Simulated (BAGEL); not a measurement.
**BP2H4Cl (SMILES PB(P)Cl): HF/STO-3G (density fitting with qzvpp-jkfit)**

What is the vertical ionisation energy of BP2H4Cl at HF/STO-3G (density fitting with qzvpp-jkfit)? 

The results are computed with BAGEL 1.2.2.

### 1 The structure to begin with

The species is BP2H4Cl (8 atoms), meant as a singlet with charge 0. As SMILES, `PB(P)Cl`. Geometry: relaxed at GFN2-xTB. This is one conformer, not always the lowest.

Bond lengths: P1–B2 1.899 Å, B2–P3 1.899 Å, B2–Cl4 1.711 Å, P1–H5 1.381 Å, P1–H6 1.383 Å, P3–H7 1.383 Å, P3–H8 1.382 Å. Angles: P1–B2–P3 121.3°, P1–B2–Cl4 119.3°, P3–B2–Cl4 119.3°, B2–P1–H5 98.8°, B2–P1–H6 97.4°, B2–P3–H7 97.4°, B2–P3–H8 98.8°, H5–P1–H6 95.5°, H7–P3–H8 95.5°.

### 2 A single-point energy at HF/STO-3G (density fitting with qzvpp-jkfit)

Contents of calc.json:

```json
{ "bagel" : [

{
  "title" : "molecule",
  "basis" : "sto-3g",
  "df_basis" : "qzvpp-jkfit",
  "angstrom" : true,
  "geometry" : [
    { "atom" : "P", "xyz" : [       0.007740,       1.561590,      -0.662290 ] },
    { "atom" : "B", "xyz" : [      -0.258390,      -0.301410,      -0.405530 ] },
    { "atom" : "P", "xyz" : [       0.322500,      -1.173470,       1.178610 ] },
    { "atom" : "Cl", "xyz" : [      -1.039450,      -1.212140,      -1.625230 ] },
    { "atom" : "H", "xyz" : [      -1.258800,       1.897650,      -1.099790 ] },
    { "atom" : "H", "xyz" : [      -0.196700,       1.953020,       0.648750 ] },
    { "atom" : "H", "xyz" : [       1.489530,      -0.453460,       1.361890 ] },
    { "atom" : "H", "xyz" : [       0.933570,      -2.271790,       0.603590 ] }
  ]
},

{
  "title" : "hf"
},

{
  "title" : "print",
  "file" : "orbitals.molden",
  "orbitals" : true
}

]}
```

Launch:

```
$ BAGEL_NUM_THREADS=1 BAGEL calc.json > calc.out
```

What it wrote:

```text
* using 1 threads per process

  ===============================================================
  ===============================================================

  *** Geometry ***

  { "atom" : "P", "xyz" : [      0.014626,      2.950977,     -1.251547 ] },
  { "atom" : "B", "xyz" : [     -0.488286,     -0.569582,     -0.766341 ] },
  { "atom" : "P", "xyz" : [      0.609437,     -2.217537,      2.227250 ] },
  { "atom" : "Cl", "xyz" : [     -1.964276,     -2.290613,     -3.071240 ] },
  { "atom" : "H", "xyz" : [     -2.378787,      3.586039,     -2.078302 ] },
  { "atom" : "H", "xyz" : [     -0.371709,      3.690673,      1.225960 ] },
  { "atom" : "H", "xyz" : [      2.814804,     -0.856915,      2.573599 ] },
  { "atom" : "H", "xyz" : [      1.764192,     -4.293061,      1.140620 ] },

  Number of auxiliary basis functions:      531

  Since a DF basis is specified, we compute 2- and 3-index integrals:
    o Being stored without compression. Storage requirement is 0.006 GB

  Number of basis functions:       36
  Number of electrons      :       56

    * METHOD: MOLECULE                             0.36

  *** RHF ***

  === Nuclear Repulsion ===
   237.8184988997

      * DIIS with orbital gradients will be used.

  === RHF iteration (sto-3g) ===
      0      -1155.09809408          0.00983901           0.05
      1      -1155.15030269          0.00342813           0.05
      2      -1155.15636605          0.00077239           0.05
      3      -1155.15689396          0.00008939           0.05
      4      -1155.15690136          0.00002276           0.05
      5      -1155.15690186          0.00000409           0.05
      6      -1155.15690188          0.00000062           0.05
      7      -1155.15690188          0.00000023           0.05
      8      -1155.15690188          0.00000007           0.05
      9      -1155.15690188          0.00000002           0.05
     10      -1155.15690188          0.00000000           0.05
    * SCF iteration converged.

    * Permanent dipole moment:
           (   -0.288487,    -0.335083,    -0.450395) a.u.

    * METHOD: HF                                   0.73

    * METHOD: PRINT                                0.01

  ===============================================================
```

It took 1.3 s on 1 thread of Arm Neoverse N1, shared host; peak memory 0.082 GiB.

### 3 The doublet cation

Contents of calc.json:

```json
{ "bagel": [

{
  "title": "molecule",
  "basis": "sto-3g",
  "df_basis": "qzvpp-jkfit",
  "angstrom": true,
  "geometry": [
    { "atom": "P", "xyz": [       0.007740,       1.561590,      -0.662290 ] },
    { "atom": "B", "xyz": [      -0.258390,      -0.301410,      -0.405530 ] },
    { "atom": "P", "xyz": [       0.322500,      -1.173470,       1.178610 ] },
    { "atom": "Cl", "xyz": [      -1.039450,      -1.212140,      -1.625230 ] },
    { "atom": "H", "xyz": [      -1.258800,       1.897650,      -1.099790 ] },
    { "atom": "H", "xyz": [      -0.196700,       1.953020,       0.648750 ] },
    { "atom": "H", "xyz": [       1.489530,      -0.453460,       1.361890 ] },
    { "atom": "H", "xyz": [       0.933570,      -2.271790,       0.603590 ] }
  ]
},

{ "title": "uhf", "charge": 1, "nopen": 1 },

{ "title": "print", "file": "orbitals.molden", "orbitals": true }

]}
```

Launch:

```
$ BAGEL_NUM_THREADS=1 BAGEL calc.json > calc.out
```

What it wrote:

```text
* using 1 threads per process

  ===============================================================
  ===============================================================

  *** Geometry ***

  { "atom" : "P", "xyz" : [      0.014626,      2.950977,     -1.251547 ] },
  { "atom" : "B", "xyz" : [     -0.488286,     -0.569582,     -0.766341 ] },
  { "atom" : "P", "xyz" : [      0.609437,     -2.217537,      2.227250 ] },
  { "atom" : "Cl", "xyz" : [     -1.964276,     -2.290613,     -3.071240 ] },
  { "atom" : "H", "xyz" : [     -2.378787,      3.586039,     -2.078302 ] },
  { "atom" : "H", "xyz" : [     -0.371709,      3.690673,      1.225960 ] },
  { "atom" : "H", "xyz" : [      2.814804,     -0.856915,      2.573599 ] },
  { "atom" : "H", "xyz" : [      1.764192,     -4.293061,      1.140620 ] },

  Number of auxiliary basis functions:      531

  Since a DF basis is specified, we compute 2- and 3-index integrals:
    o Being stored without compression. Storage requirement is 0.006 GB

  Number of basis functions:       36
  Number of electrons      :       56

    * METHOD: MOLECULE                             0.36

  *** Open-shell HF ***

  === Nuclear Repulsion ===
   237.8184988997

      * DIIS with orbital gradients will be used.

  === UHF iteration (sto-3g) ===
      0      -1154.79593553          0.02439046           0.11
      1      -1154.87983394          0.01119152           0.10
      2      -1154.89268453          0.00436156           0.10
      3      -1154.89526857          0.00052912           0.10
      4      -1154.89549960          0.00016009           0.10
      5      -1154.89553882          0.00009431           0.10
      6      -1154.89555710          0.00004317           0.10
      7      -1154.89556016          0.00003090           0.10
      8      -1154.89556156          0.00003391           0.10
      9      -1154.89555927          0.00001940           0.10
     10      -1154.89555869          0.00000781           0.10
     11      -1154.89555872          0.00000271           0.10
     12      -1154.89555873          0.00000108           0.10
     13      -1154.89555873          0.00000043           0.10
     14      -1154.89555873          0.00000025           0.10
     15      -1154.89555873          0.00000008           0.10
     16      -1154.89555873          0.00000006           0.10
     17      -1154.89555873          0.00000007           0.10
     18      -1154.89555873          0.00000006           0.10
     19      -1154.89555873          0.00000006           0.10
     20      -1154.89555873          0.00000003           0.10
     21      -1154.89555873          0.00000001           0.10
     22      -1154.89555873          0.00000001           0.10
    * SCF iteration converged.

    * S^2 (UHF) is 0.7783

    * Permanent dipole moment:
           (   -0.700867,    -0.814197,    -1.095932) a.u.

    * METHOD: UHF                                  2.53

    * METHOD: PRINT                                0.01

  ===============================================================
```

It took 3.3 s on 1 thread of Arm Neoverse N1, shared host; peak memory 0.082 GiB.

### 4 Outcome

At HF/STO-3G (density fitting with qzvpp-jkfit):

| quantity | value |
| --- | --- |
| singlet BP2H4Cl: total energy | -1155.15690 Eh |
| singlet BP2H4Cl: dipole moment | 1.60 D |
| singlet BP2H4Cl: HOMO energy | -7.65 eV |
| singlet BP2H4Cl: LUMO energy | 6.05 eV |
| singlet BP2H4Cl: HOMO–LUMO gap | 13.70 eV |
| doublet cation: total energy | -1154.89556 Eh |
| doublet cation: ⟨S²⟩ | 0.778 |
| vertical ionisation energy (to the doublet cation) | 7.112 eV |

**Reading.** The vertical ionisation energy comes to 7.11 eV (164 kcal/mol). −ε(HOMO) before ionisation, 7.65 eV, is 0.54 eV above this ionisation energy. In a minimal basis such a difference can be off by several eV, whatever the method.
